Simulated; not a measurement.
# Li3H4: one candidate of a structure search, part 2 of 3

The task: take a trial cell of Li3H4 to zero force and stress.

DFT PBE, scalar-relativistic, plane waves, PAW.

## (3) A loose first relaxation

Edit input.yaml of step 2 so:

```diff
@@ -27 +27,6 @@
   eigenvalues: true
+relax:
+  adjacent_minimum: "off"
+  f_tol: 0.04
+  max_steps: 70
+  cell: { stress_2d_tol: 0.16 }
```

On the command line:

```console
dft run input.yaml --threads 1 --pin off --max-ram 2048MiB --backend cpu --events-out ev --progress --plain --runs-dir out
```

Output:

```text
Warning: crystal.periodic: the lattice vector that does not repeat stood 0.000° off the slab's normal, 16.000 Å along it as the deck builds it. The run solves the slab on a vector along the normal, 25.984 Å long, with every atom where it was (on the deck's vector they left 14.91 Å outside them, and the widest stretch free of ions among them is 0.55 Å). A fractional position that the run reports is one of the run's cell, which starts as this one, and not of the deck's: it goes into a deck with that cell's vectors. The slab on that cell runs as it stands in a deck that lists each atom with its symbol and moment, types crystal.periodic and leaves out crystal.checkpoint, crystal.saddle_side, crystal.structure_sha256, crystal.space_group, crystal.setting, crystal.reduce_to_primitive, crystal.supercell, crystal.defects and each atom's wyckoff. Where those keys changed the vectors of the plane, lay the indices of each lattice_plane and lattice_line anew on these rows. Along the normal they count this vector already. An outside_sphere can name other atoms there (type this run's as sites). In the order of the run's atom list the slab is: crystal.lattice: [[2.75435841, -2.75435841, 0.0], [2.75435841, 2.75435841, 0.0], [-0.0, 0.0, 25.984491520000002]]; position: [0.25, 0.75, 0.32889321206928884]; position: [0.25, 0.25, 0.286858687008088]; position: [0.75, 0.75, 0.286858687008088]; position: [0.0, 0.0, 0.3078759495386884]; position: [0.5, 0.5, 0.3078759495386884]; position: [0.0, 0.5, 0.3078759495386884]; position: [0.5, 0.0, 0.3078759495386884];
Warning: RAYON_NUM_THREADS=1 ignored (pool sized by the plan → 1); use --threads N
crystal.periodic: the lattice vector that does not repeat stood 0.000° off the slab's normal, 16.000 Å along it as the deck builds it. The run solves the slab on a vector along the normal, 25.984 Å long, with every atom where it was (on the deck's vector they left 14.91 Å outside them, and the widest stretch free of ions among them is 0.55 Å). A fractional position that the run reports is one of the run's cell, which starts as this one, and not of the deck's: it goes into a deck with that cell's vectors. The slab on that cell runs as it stands in a deck that lists each atom with its symbol and moment, types crystal.periodic and leaves out crystal.checkpoint, crystal.saddle_side, crystal.structure_sha256, crystal.space_group, crystal.setting, crystal.reduce_to_primitive, crystal.supercell, crystal.defects and each atom's wyckoff. Where those keys changed the vectors of the plane, lay the indices of each lattice_plane and lattice_line anew on these rows. Along the normal they count this vector already. An outside_sphere can name other atoms there (type this run's as sites). In the order of the run's atom list the slab is: crystal.lattice: [[2.75435841, -2.75435841, 0.0], [2.75435841, 2.75435841, 0.0], [-0.0, 0.0, 25.984491520000002]]; position: [0.25, 0.75, 0.32889321206928884]; position: [0.25, 0.25, 0.286858687008088]; position: [0.75, 0.75, 0.286858687008088]; position: [0.0, 0.0, 0.3078759495386884]; position: [0.5, 0.5, 0.3078759495386884]; position: [0.0, 0.5, 0.3078759495386884]; position: [0.5, 0.0, 0.3078759495386884];
Engine: dft, aarch64-unknown-linux-gnu
Pseudopotentials: kind: paw
Pseudopotential: Li, paw, valence charge 3, recommended cutoff 420 eV (normal), Li.paw
Pseudopotential: H, paw, valence charge 1, recommended cutoff 420 eV (normal), H.paw
Functional definition: PBE
  parameter kappa = 0.804
  parameter beta = 0.06672455060314922
  exchange = pbe_x(kappa = kappa, mu = beta*pi^2/3)
  correlation = pbe_c(beta = beta)
Crystal: 7 atoms, lattice volume = 394.262 Å³
Basis set: ecut = 420 eV, 7759 PW (Γ), exchange–correlation on 54×54×360 points (8 copies of the dense FFT grid, shifted against one another)
Bands: 14, of which v1, the nominal top of the filled ones, is band 7 counted from 1 (6 counted from 0)
Symmetry: 8 space group operations
Space group: P4mm (ITA 99), of the structure as read, at distance tolerance 7.3e-5 Å
k-points: 6 of 16
Non-local potential: Li, projectors of the file, l = 0: 3, l = 1: 2, l = 2: 1
Non-local potential: H, projectors of the file, l = 0: 2, l = 1: 1
PAW form: soft (Blöchl's): semilocal exchange-correlation on the pseudo side does not see the compensation charge
PAW one-centre angular grid: Li, 110 points (default); XC on 64 Gauss nodes
PAW one-centre angular grid: H, 110 points (default); XC on 64 Gauss nodes
Initial density: superposition of atomic densities (neutral atoms: chi_scale 0, normalization atom), corrected by the library's trained network
Initial wavefunctions: pseudopotential atomic-orbital guess
Functional: x = pbe(κ = 0.804, μ = 0.2195149727645171), c = pbe(β = 0.06672455060314922)
SCF iter   1: F=—  HF=-673.840659 eV  |F-HF|=—  |Δ(HF+E_count)|=         —  Δρ=2.32e-3  dr2=1.06e-1  ethr=1.77e-3  ⟨swp⟩=7.0  Hψ=618  notcnv=0
preconditioner: auto → LDOS  [metal: Δε(μ)=0.094 eV  Ē_g=7.540 eV  σ=0.100 eV  W_gap=0.43  n_scr=12 (ndim 8)  ℏωp=4.9 eV  f_vac=0.810  D(μ)=2.07/eV (n_scr^D=8)  β→1.0]
SCF iter   2: F=—  HF=-673.828092 eV  |F-HF|=—  |Δ(HF+E_count)|=   1.26e-2  Δρ=9.13e-4  dr2=5.32e-3  ethr=8.13e-4  ⟨swp⟩=2.3  Hψ=168  notcnv=0  defer=12
SCF iter   3: F=—  HF=-673.833078 eV  |F-HF|=—  |Δ(HF+E_count)|=   4.99e-3  Δρ=2.33e-4  dr2=1.14e-3  ethr=4.09e-5  ⟨swp⟩=2.0  Hψ=126  notcnv=0  defer=12
SCF iter   4: F=—  HF=-673.832888 eV  |F-HF|=—  |Δ(HF+E_count)|=   1.90e-4  Δρ=8.55e-5  dr2=1.73e-4  ethr=8.74e-6  ⟨swp⟩=2.3  Hψ=100  notcnv=0  defer=12
SCF iter   5: F=—  HF=-673.832857 eV  |F-HF|=—  |Δ(HF+E_count)|=   3.09e-5  Δρ=2.69e-5  dr2=1.88e-5  ethr=1.33e-6  ⟨swp⟩=2.3  Hψ=92  notcnv=0  defer=12
SCF iter   6: F=—  HF=-673.832855 eV  |F-HF|=—  |Δ(HF+E_count)|=   1.16e-6  Δρ=7.56e-6  dr2=5.48e-7  ethr=1.45e-7  ⟨swp⟩=2.0  Hψ=104  notcnv=0  defer=12
iter 7 did not close the SCF: its close was put off until two iterations running show no level that it waits for move by more than its bar (scf_convergence_deferred on its scf_iter line)
SCF iter   7: F=-673.832856 eV  HF=-673.832856 eV  |F-HF|=5.99e-8  |Δ(HF+E_count)|=   5.85e-7  Δρ=2.85e-6  dr2=4.15e-8  ethr=7.69e-10  ⟨swp⟩=14.3  Hψ=524  notcnv=0
iter 8 did not close the SCF: its close was put off until two iterations running show no level that it waits for move by more than its bar (scf_convergence_deferred on its scf_iter line)
SCF iter   8: F=-673.832856 eV  HF=-673.832856 eV  |F-HF|=1.16e-8  |Δ(HF+E_count)|=   6.25e-8  Δρ=3.45e-7  dr2=5.94e-10  ethr=3.19e-10  ⟨swp⟩=5.0  Hψ=352  notcnv=0
SCF iter   9: F=-673.832856 eV  HF=-673.832856 eV  |F-HF|=8.36e-11  |Δ(HF+E_count)|=   1.19e-8  Δρ=5.34e-8  dr2=5.62e-11  ethr=4.57e-12  ⟨swp⟩=4.3  Hψ=310  notcnv=0
SCF 1 converged in 9 iterations: F = -673.832856 eV  dr2 = 5.62e-11
relax step   1: F+E_penalty+E_count = -673.83285610 eV  Δ(F+E_penalty+E_count) = +0.000e0 eV  max|allowed force component| = 2.359e0 eV/Å  Δτ_max = 0.0000 Å  P = +13.089 N/m  Ω = 394.262 Å³  fix = [c, alpha, beta]  reactions: c +0.000 N/m  (9 SCF iters, dr2 threshold 1.00e-7 eV, accepted)
Crystal: 7 atoms, lattice volume = 433.634 Å³
Basis set: ecut = 420 eV, 8495 PW (Γ), exchange–correlation on 54×54×360 points (8 copies of the dense FFT grid, shifted against one another)
Initial density: handed on by an earlier stage of this run
Initial wavefunctions: those handed on with the density
iter 1 solved again at ethr=1.55e-3 eV; its pass at ethr=3.10e-3 eV (dr2=2.01e-1 eV) is discarded
SCF iter   1: F=—  HF=-675.073614 eV  |F-HF|=—  |Δ(HF+E_count)|=         —  Δρ=5.30e-3  dr2=2.03e-1  ethr=1.55e-3  ⟨swp⟩=1.0  Hψ=574  notcnv=0
preconditioner: auto → LDOS  [insulator: Δε(μ)=0.236 eV  Ē_g=6.295 eV  σ=0.100 eV  W_gap=0.89  n_scr=12 (ndim 8)  ℏωp=4.7 eV  f_vac=0.816  D(μ)=1.18/eV (n_scr^D=4)  ε∞_Penn≈1.6  β→1.0]
SCF iter   2: F=—  HF=-675.009836 eV  |F-HF|=—  |Δ(HF+E_count)|=   6.38e-2  Δρ=2.09e-3  dr2=3.65e-2  ethr=1.55e-3  ⟨swp⟩=3.5  Hψ=151  notcnv=0
SCF iter   3: F=—  HF=-675.007861 eV  |F-HF|=—  |Δ(HF+E_count)|=   1.97e-3  Δρ=4.04e-4  dr2=1.66e-3  ethr=2.80e-4  ⟨swp⟩=3.2  Hψ=173  notcnv=0  defer=4
SCF iter   4: F=—  HF=-675.008258 eV  |F-HF|=—  |Δ(HF+E_count)|=   3.98e-4  Δρ=1.37e-4  dr2=2.60e-4  ethr=1.28e-5  ⟨swp⟩=2.0  Hψ=147  notcnv=0  defer=7
SCF iter   5: F=—  HF=-675.008327 eV  |F-HF|=—  |Δ(HF+E_count)|=   6.88e-5  Δρ=3.27e-5  dr2=3.20e-5  ethr=2.00e-6  ⟨swp⟩=1.2  Hψ=98  notcnv=0  defer=7
SCF iter   6: F=—  HF=-675.008338 eV  |F-HF|=—  |Δ(HF+E_count)|=   1.05e-5  Δρ=8.98e-6  dr2=7.09e-6  ethr=2.46e-7  ⟨swp⟩=1.2  Hψ=76  notcnv=0  defer=7
iter 7 did not close the SCF: its close was put off until two iterations running show no level that it waits for move by more than its bar (scf_convergence_deferred on its scf_iter line)
SCF iter   7: F=-675.008339 eV  HF=-675.008339 eV  |F-HF|=1.85e-7  |Δ(HF+E_count)|=   1.14e-6  Δρ=4.50e-6  dr2=1.33e-7  ethr=5.38e-9  ⟨swp⟩=12.0  Hψ=570  notcnv=0
SCF iter   8: F=-675.008339 eV  HF=-675.008339 eV  |F-HF|=2.24e-8  |Δ(HF+E_count)|=   2.09e-7  Δρ=7.13e-7  dr2=5.57e-9  ethr=1.02e-9  ⟨swp⟩=4.5  Hψ=355  notcnv=0
SCF 2 converged in 8 iterations: F = -675.008339 eV  dr2 = 5.57e-9
relax step   2: F+E_penalty+E_count = -675.00833906 eV  Δ(F+E_penalty+E_count) = -1.175e0 eV  max|allowed force component| = 1.340e0 eV/Å  Δτ_max = 0.0614 Å  P = +8.372 N/m  Ω = 433.634 Å³  energy of the carried Pulay correction = -4.697e-3 eV  fix = [c, alpha, beta]  reactions: c +0.000 N/m  (8 SCF iters, dr2 threshold 7.00e-7 eV, accepted)
Crystal: 7 atoms, lattice volume = 474.646 Å³
Basis set: ecut = 420 eV, 9239 PW (Γ), exchange–correlation on 54×54×360 points (8 copies of the dense FFT grid, shifted against one another)
iter 1 solved again at ethr=1.81e-3 eV; its pass at ethr=3.10e-3 eV (dr2=2.36e-1 eV) is discarded
SCF iter   1: F=—  HF=-675.854049 eV  |F-HF|=—  |Δ(HF+E_count)|=         —  Δρ=5.24e-3  dr2=2.37e-1  ethr=1.81e-3  ⟨swp⟩=1.0  Hψ=602  notcnv=0
preconditioner: auto → Resta (q_TF=auto, 1.498 Å⁻¹)  ε∞=1.6  [insulator: Δε(μ)=0.360 eV  Ē_g=5.953 eV  σ=0.100 eV  W_gap=0.99  n_scr=24 (ndim 8)  ℏωp=4.5 eV  f_vac=0.819  D(μ)=0.11/eV (n_scr^D=0)  ε∞_Penn≈1.6  vacuum switching on, ρ_ref=2.6e-3 e/Å³]
SCF iter   2: F=—  HF=-675.795801 eV  |F-HF|=—  |Δ(HF+E_count)|=   5.82e-2  Δρ=1.26e-3  dr2=4.74e-2  ethr=1.81e-3  ⟨swp⟩=3.0  Hψ=211  notcnv=0  defer=2
preconditioner: auto → LDOS  [insulator: Δε(μ)=0.451 eV  Ē_g=6.419 eV  σ=0.100 eV  W_gap=0.76  n_scr=24 (ndim 8)  ℏωp=4.5 eV  f_vac=0.809  D(μ)=2.35/eV (n_scr^D=6)  ε∞_Penn≈1.5  β→1.0]
SCF iter   3: F=—  HF=-675.787199 eV  |F-HF|=—  |Δ(HF+E_count)|=   8.60e-3  Δρ=5.74e-4  dr2=6.54e-3  ethr=3.64e-4  ⟨swp⟩=2.8  Hψ=144  notcnv=0  defer=8
SCF iter   4: F=—  HF=-675.787029 eV  |F-HF|=—  |Δ(HF+E_count)|=   1.70e-4  Δρ=2.28e-4  dr2=7.46e-4  ethr=5.03e-5  ⟨swp⟩=2.5  Hψ=148  notcnv=0  defer=10
SCF iter   5: F=—  HF=-675.787204 eV  |F-HF|=—  |Δ(HF+E_count)|=   1.75e-4  Δρ=9.88e-5  dr2=4.61e-5  ethr=5.74e-6  ⟨swp⟩=2.2  Hψ=104  notcnv=0  defer=10
SCF iter   6: F=—  HF=-675.787230 eV  |F-HF|=—  |Δ(HF+E_count)|=   2.55e-5  Δρ=1.88e-5  dr2=1.04e-5  ethr=3.55e-7  ⟨swp⟩=2.5  Hψ=121  notcnv=0  defer=10
iter 7 did not close the SCF: its close was put off until two iterations running show no level that it waits for move by more than its bar (scf_convergence_deferred on its scf_iter line)
SCF iter   7: F=-675.787232 eV  HF=-675.787231 eV  |F-HF|=7.09e-7  |Δ(HF+E_count)|=   1.13e-6  Δρ=6.14e-6  dr2=4.44e-7  ethr=5.38e-9  ⟨swp⟩=11.7  Hψ=600  notcnv=0
iter 8 did not close the SCF: its close was put off until two iterations running show no level that it waits for move by more than its bar (scf_convergence_deferred on its scf_iter line)
SCF iter   8: F=-675.787232 eV  HF=-675.787232 eV  |F-HF|=1.61e-8  |Δ(HF+E_count)|=   7.73e-7  Δρ=7.23e-7  dr2=1.11e-8  ethr=3.42e-9  ⟨swp⟩=5.8  Hψ=392  notcnv=0
SCF iter   9: F=-675.787232 eV  HF=-675.787232 eV  |F-HF|=1.78e-9  |Δ(HF+E_count)|=   1.69e-8  Δρ=3.51e-7  dr2=2.88e-9  ethr=8.57e-11  ⟨swp⟩=4.2  Hψ=319  notcnv=0
SCF 3 converged in 9 iterations: F = -675.787232 eV  dr2 = 2.88e-9
relax step   3: F+E_penalty+E_count = -675.78723167 eV  Δ(F+E_penalty+E_count) = -7.789e-1 eV  max|allowed force component| = 3.503e-1 eV/Å  Δτ_max = 0.0708 Å  P = +4.906 N/m  Ω = 474.646 Å³  energy of the carried Pulay correction = -9.139e-3 eV  fix = [c, alpha, beta]  reactions: c +0.000 N/m  (9 SCF iters, dr2 threshold 7.00e-7 eV, accepted)
[... from here on, the SCF cycles and remarks between the steps are left out ...]
relax step   4: F+E_penalty+E_count = -676.18304998 eV  Δ(F+E_penalty+E_count) = -3.958e-1 eV  max|allowed force component| = 5.210e-2 eV/Å  Δτ_max = 0.0138 Å  P = +2.979 N/m  Ω = 517.029 Å³  energy of the carried Pulay correction = -1.332e-2 eV  fix = [c, alpha, beta]  reactions: c +0.000 N/m  (9 SCF iters, dr2 threshold 7.00e-7 eV, accepted)
relax step   5: F+E_penalty+E_count = -676.43522686 eV  Δ(F+E_penalty+E_count) = -2.522e-1 eV  max|allowed force component| = 1.927e-1 eV/Å  Δτ_max = 0.1185 Å  P = +1.895 N/m  Ω = 563.164 Å³  energy of the carried Pulay correction = -1.745e-2 eV  fix = [c, alpha, beta]  reactions: c +0.000 N/m  (8 SCF iters, dr2 threshold 7.00e-7 eV, accepted)
relax step   6: F+E_penalty+E_count = -676.60921680 eV  Δ(F+E_penalty+E_count) = -1.740e-1 eV  max|allowed force component| = 5.255e-2 eV/Å  Δτ_max = 0.1023 Å  P = +0.862 N/m  Ω = 610.073 Å³  energy of the carried Pulay correction = -2.127e-2 eV  fix = [c, alpha, beta]  reactions: c +0.000 N/m  (8 SCF iters, dr2 threshold 7.00e-7 eV, accepted)
relax step   7: F+E_penalty+E_count = -676.67382193 eV  Δ(F+E_penalty+E_count) = -6.461e-2 eV  max|allowed force component| = 1.182e-1 eV/Å  Δτ_max = 0.0979 Å  P = +0.053 N/m  Ω = 660.102 Å³  energy of the carried Pulay correction = -2.499e-2 eV  fix = [c, alpha, beta]  reactions: c +0.000 N/m  (10 SCF iters, dr2 threshold 7.00e-7 eV, accepted)
relax step   8: F+E_penalty+E_count = -676.67902223 eV  Δ(F+E_penalty+E_count) = -5.200e-3 eV  max|allowed force component| = 1.354e-2 eV/Å  Δτ_max = 0.0816 Å  P = +0.001 N/m  Ω = 668.954 Å³  energy of the carried Pulay correction = -2.562e-2 eV  fix = [c, alpha, beta]  reactions: c +0.000 N/m  (7 SCF iters, dr2 threshold 7.00e-7 eV, accepted)
relax step   9: F+E_penalty+E_count = -676.84532581 eV  Δ(F+E_penalty+E_count) = -1.663e-1 eV  max|allowed force component| = 1.259e-2 eV/Å  Δτ_max = 0.0000 Å  P = +0.558 N/m  Ω = 668.954 Å³  fix = [c, alpha, beta]  reactions: c +0.000 N/m  stress off target by 5.58e-1 N/m on what of the cell is left free  SCF on the basis re-selected at this cell (its energy is not comparable with the rows above)  (8 SCF iters)
relax step  10: F+E_penalty+E_count = -676.87233282 eV  Δ(F+E_penalty+E_count) = -2.701e-2 eV  max|allowed force component| = 5.760e-2 eV/Å  Δτ_max = 0.0981 Å  P = -0.037 N/m  Ω = 717.733 Å³  energy of the carried Pulay correction = -3.945e-3 eV  fix = [c, alpha, beta]  reactions: c +0.000 N/m  (10 SCF iters, dr2 threshold 6.34e-7 eV, accepted)
relax step  11: F+E_penalty+E_count = -676.87624739 eV  Δ(F+E_penalty+E_count) = -3.915e-3 eV  max|allowed force component| = 2.151e-2 eV/Å  Δτ_max = 0.1151 Å  P = -0.001 N/m  Ω = 718.004 Å³  energy of the carried Pulay correction = -3.970e-3 eV  fix = [c, alpha, beta]  reactions: c +0.000 N/m  (9 SCF iters, dr2 threshold 2.07e-7 eV, accepted)
iter 1 solved again at ethr=1.45e-7 eV; its pass at ethr=3.10e-3 eV (dr2=1.89e-5 eV) is discarded
SCF iter   1: F=—  HF=-676.875359 eV  |F-HF|=—  |Δ(HF+E_count)|=         —  Δρ=1.19e-4  dr2=4.70e-6  ethr=1.45e-7  ⟨swp⟩=3.8  Hψ=832  notcnv=0
preconditioner: auto → LDOS  [insulator: Δε(μ)=0.122 eV  Ē_g=6.938 eV  σ=0.100 eV  W_gap=0.58  n_scr=30 (ndim 8)  ℏωp=3.7 eV  f_vac=0.822  D(μ)=3.15/eV (n_scr^D=6)  ε∞_Penn≈1.3  β→1.0]
SCF iter   2: F=—  HF=-676.880272 eV  |F-HF|=—  |Δ(HF+E_count)|=   4.91e-3  Δρ=7.02e-6  dr2=2.95e-7  ethr=3.62e-8  ⟨swp⟩=2.8  Hψ=193  notcnv=0  defer=1
SCF iter   3: F=—  HF=-676.880274 eV  |F-HF|=—  |Δ(HF+E_count)|=   1.88e-6  Δρ=3.79e-6  dr2=6.39e-8  ethr=2.27e-9  ⟨swp⟩=2.2  Hψ=102  notcnv=0  defer=1
SCF iter   4: F=—  HF=-676.880274 eV  |F-HF|=—  |Δ(HF+E_count)|=   4.90e-7  Δρ=1.58e-6  dr2=1.07e-8  ethr=4.92e-10  ⟨swp⟩=2.0  Hψ=103  notcnv=0  defer=1
iter 5 met the thresholds in force, and the SCF goes on: an eigenvalue changes by 4.17 meV, over its tolerance of 1.01 meV (output.eigenvalues, Limitations)
SCF iter   5: F=-676.880274 eV  HF=-676.880274 eV  |F-HF|=1.17e-8  |Δ(HF+E_count)|=   1.57e-7  Δρ=1.64e-7  dr2=1.63e-10  ethr=4.48e-12  ⟨swp⟩=13.2  Hψ=532  notcnv=0
iter 6 met the thresholds in force, and the SCF goes on: an eigenvalue changes by 2.85 meV, over its tolerance of 1.01 meV (output.eigenvalues, Limitations)
SCF iter   6: F=-676.880274 eV  HF=-676.880274 eV  |F-HF|=3.50e-9  |Δ(HF+E_count)|=   8.22e-9  Δρ=3.65e-8  dr2=1.08e-11  ethr=1.25e-12  ⟨swp⟩=2.8  Hψ=297  notcnv=0
Mixer restart at iter 6: flushing history
SCF iter   7: F=-676.880274 eV  HF=-676.880274 eV  |F-HF|=2.73e-12  |Δ(HF+E_count)|=   3.50e-9  Δρ=9.99e-9  dr2=2.33e-12  ethr=1.00e-12  ⟨swp⟩=4.3  Hψ=320  notcnv=0
SCF 12 converged in 7 iterations: F = -676.880274 eV  dr2 = 2.33e-12
relax step  12: F+E_penalty+E_count = -676.88027418 eV  Δ(F+E_penalty+E_count) = -4.027e-3 eV  max|allowed force component| = 2.132e-2 eV/Å  Δτ_max = 0.0000 Å  P = +0.000 N/m  Ω = 718.004 Å³  fix = [c, alpha, beta]  reactions: c +0.000 N/m  stress off target by 1.49e-4 N/m on what of the cell is left free  SCF on the basis re-selected at this cell (its energy is not comparable with the rows above)  (7 SCF iters)
basis re-selected at this cell: Δ(F+E_penalty+E_count) = -4.027e-3 eV, ΔP = +0.001 N/m vs the last step (what re-selecting the basis moved, of the pressure what is left beyond the Pulay correction that the steps carried, after the strain that the cell walked since its last selection, with what the two solves' SCF thresholds leave and, on support functions, any second-order correction that the steps lacked; it is no measure of the basis error at this ecutwfc). This SCF's stress stands 1.49e-4 N/m from its target on what of the cell is left free (relax.cell.stress_2d_tol is 1.60e-1 N/m) and its largest allowed force component is 2.13e-2 eV/Å (relax.f_tol is 4.00e-2 eV/Å): within both
SCF converged after 7 iterations
an eigenvalue changed by more than its tolerance at an iteration that met the thresholds in force, so the SCF went on 2 times, its first undamped step at iteration 6: the last check found none over its tolerance
Free energy (F): -676.880274 eV
Harris-Foulkes:  -676.880274 eV  (|F-HF|=2.73e-12)
Internal energy: -676.864505 eV  (E = F + TS)
E sigma→0 (E₀):  -676.872389 eV
Entropy (-TS):   -0.015770 eV (-2.253 meV/atom)
Fermi energy:    -4.484018 eV
--- Per-component energies (eV) ---
  E_band       = -338.583184
  E_kinetic    = 118.140764
  E_local      = -3772.424661  (includes V_loc(G=0)·N_el)
  E_nonlocal   = -93.796608
  E_hartree    = 1767.852580
  E_xc         = -66.620464
  E_vxc        = -85.751261  (∫ρ·V_xc dr)
  E_paw        = -65.019580  (= ΣΔE_a)
  E_vpaw       = -40.452101  (= ΣTr[D̂ρ^β])
  E_aug_tail   = -0.004485  (compensation charges beyond the density's cutoff)
  E_ewald      = 1435.007951
  E_smearing   = -0.015770  (= −TS)
  E_closure    = 0.000000  (closes the sum)
  Σ components = -676.880274   (vs F -676.880274, Δ=0.00e0)
--- Forces (eV/Å), atoms counted from 1 ---
  atom   1  Li    -0.00000000     0.00000000    -0.00804776
  atom   2  Li     0.00000000     0.00000000     0.00610192
  atom   3  Li     0.00000000    -0.00000000     0.00610192
  atom   4  H     -0.00000000    -0.02131613    -0.00103946
  atom   5  H     -0.00000000     0.02131613    -0.00103946
  atom   6  H      0.02131613     0.00000000    -0.00103946
  atom   7  H     -0.02131613     0.00000000    -0.00103946
  max |Σ_I F_I| component: 1.76e-6 eV/Å
--- 2D stress c σ (N/m, compression-positive) ---
        0.000149       0.000000       0.000000
        0.000000       0.000149       0.000000
        0.000000       0.000000       0.000000
  P = ½ c Tr σ = 0.0001 N/m
--- Band table (eV; the first three rows and the last of 6) ---
  k-point 0: bands = ["-49.0453", "-49.0426", "-48.4727", "-7.8886", "-6.3373", "-6.3373", "-3.3137", "-1.8381 (-1.8381°)", "-0.2433 (-0.2476°)", "0.2584", "0.4745", "1.1305", "1.5007", "1.5590"]
  k-point 1: bands = ["-49.0448", "-49.0429", "-48.4729", "-7.7189", "-6.6196", "-6.1085", "-3.9028", "-1.5169 (-1.5169°)", "0.0746 (0.0710°)", "0.5927", "0.8000", "1.1666", "1.4934", "1.7213"]
  k-point 2: bands = ["-49.0439", "-49.0435", "-48.4731", "-7.3716", "-7.0723", "-5.7372", "-4.5700", "-0.7993", "-0.1767 (-0.1767°)", "0.9295 (0.9285°)", "1.0755 (1.0726°)", "1.5995", "1.6244", "1.7507"]
  k-point 5: bands = ["-49.0435", "-49.0435", "-48.4736", "-7.0012", "-6.3069", "-6.3069", "-5.8811", "0.4192", "0.6690", "0.6690", "1.8349 (1.8348°)", "2.2361", "2.2585", "2.2585"]
  ° read free of the cell's end (the report's vacuum.weakly_bound_levels)
--- Relaxed structure (10 steps of the walk, 10 accepted, 2 SCFs on fresh bases) ---
  F+E_penalty+E_count = -676.88027418 eV   max|allowed force component| = 2.132e-2 eV/Å   (the final SCF, on the basis selected at the relaxed cell)
  cell:  # Å, volume = 718.0043 Å³
    - [3.716990299950443, -3.716990299950443, 0.0]
    - [3.716990299950443, 3.716990299950443, 0.0]
    - [0.0, 0.0, 25.984491520000002]
  atoms:
    - { symbol: Li, position: [0.24999999999999997, 0.7499999999999999, 0.3142542950493618] }
    - { symbol: Li, position: [0.24999999999999997, 0.24999999999999997, 0.30025495521693135] }
    - { symbol: Li, position: [0.7499999999999999, 0.7499999999999999, 0.30025495521693135] }
    - { symbol: H, position: [0.015255673112911754, -0.015255673112911754, 0.3048375446892485] }
    - { symbol: H, position: [0.4847443268870882, 0.5152556731129116, 0.3048375446892485] }
    - { symbol: H, position: [0.015255673112911733, 0.5152556731129116, 0.3048375446892485] }
    - { symbol: H, position: [0.4847443268870882, -0.01525567311291176, 0.3048375446892485] }
```

Run time: 76 s. Hardware: 1 thread of Arm Neoverse V1, shared host; peak memory 0.49 GiB.

The steps of the relaxation:

```tsv
step	energy from step 1 (eV/cell)	largest force component (eV/Å)	area (Å²)
1	0.0000	2.3593	15.173
2	-1.1755	1.3403	16.688
3	-1.9544	0.3503	18.267
4	-2.3502	0.0521	19.898
5	-2.6024	0.1927	21.673
6	-2.7764	0.0526	23.478
7	-2.8410	0.1182	25.404
8	-2.8462	0.0135	25.744
9	-3.0125	0.0126	25.744
10	-3.0395	0.0576	27.622
11	-3.0434	0.0215	27.632
12	-3.0474	0.0213	27.632
```

Step 1 is the start. The plane-wave basis is chosen anew at steps 9, 12, where the geometry repeats and the energy can jump. The program itself set the box along c to 26.0 Å, to cut off the images.

```tsv
	before	after
a (Å)	3.895	5.257
b (Å)	3.895	5.257
γ (°)	90.0	90.0
area (Å²/atom)	2.17	3.95
thickness between outermost nuclei (Å)	1.09	0.36
shortest distance (Å)	1.482	1.762
layer group	p4mm (No. 55)	p4mm (No. 55)
```

(Part 2 of 3 ends here.)
